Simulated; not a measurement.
Task: vertical energies of changing the electron count of CH4OSiTe, SMILES [TeH][SiH]1CO1, with the DFT code, driven from Python. Give the script and its output. Use (for the species named): CAM-B3LYP, def2-SVP basis, multiplicity 1.

Input file `ch4osite.xyz`:
```text
8

Te   -1.14970    1.82240   -1.26300
Si    0.31580    0.78280    0.36980
C     0.23010   -1.05220    0.40620
O     1.25550   -0.50880   -0.44650
H    -2.10230    0.38680   -1.43690
H     1.30490    1.56760    1.14640
H    -0.55050   -1.53420   -0.11610
H     0.78840   -1.52140    1.28430
```

`ch4osite.py`
```python
'''Vertical ionisation energy of CH4OSiTe.'''

import dft as az

BASIS_SET = 'def2-SVP'
XC = 'CAM-B3LYP'


def energy_of(molecule, charge=0, unpaired=0):
    calc = molecule.calculation().basis(gaussian=BASIS_SET).functional(XC)
    if charge:
        calc = calc.charge(charge)
    if unpaired:
        calc = calc.spin('collinear', total=unpaired)
    return calc.run(threads=1).report['free_energy_ev']


def main() -> None:
    molecule = az.Crystal.molecule_from_extxyz('ch4osite.xyz')

    # delta-SCF style differences, no relaxation
    parent = energy_of(molecule, 0, 0)
    cation = energy_of(molecule, 1, 1)
    print(f'E(N)   = {parent:.5f} eV')
    print(f'E(N-1) = {cation:.5f} eV  (1 unpaired)')
    print(f'vertical ionisation energy {cation - parent:.3f} eV')


if __name__ == '__main__':
    main()
```

Output of `python ch4osite.py`:
```text
E(N)   = -18312.65067 eV
E(N-1) = -18303.99297 eV  (1 unpaired)
vertical ionisation energy 8.658 eV
```

At this unrelaxed geometry removing an electron costs 8.66 eV.

The settings weren't tested for convergence. The geometry is a force-field or estimated start, not a minimum of this method, and the basis set is short of its limit. All parts are taken at fixed geometry, without zero-point energy. At an unrelaxed start these energies can be a whole eV from those at the minimum, and a small affinity can change sign. def2 sets replace the cores of elements past krypton by effective core potentials. Finished in 20 s on 1 thread of Arm Neoverse V1 (shared host), peak memory 0.36 GiB.
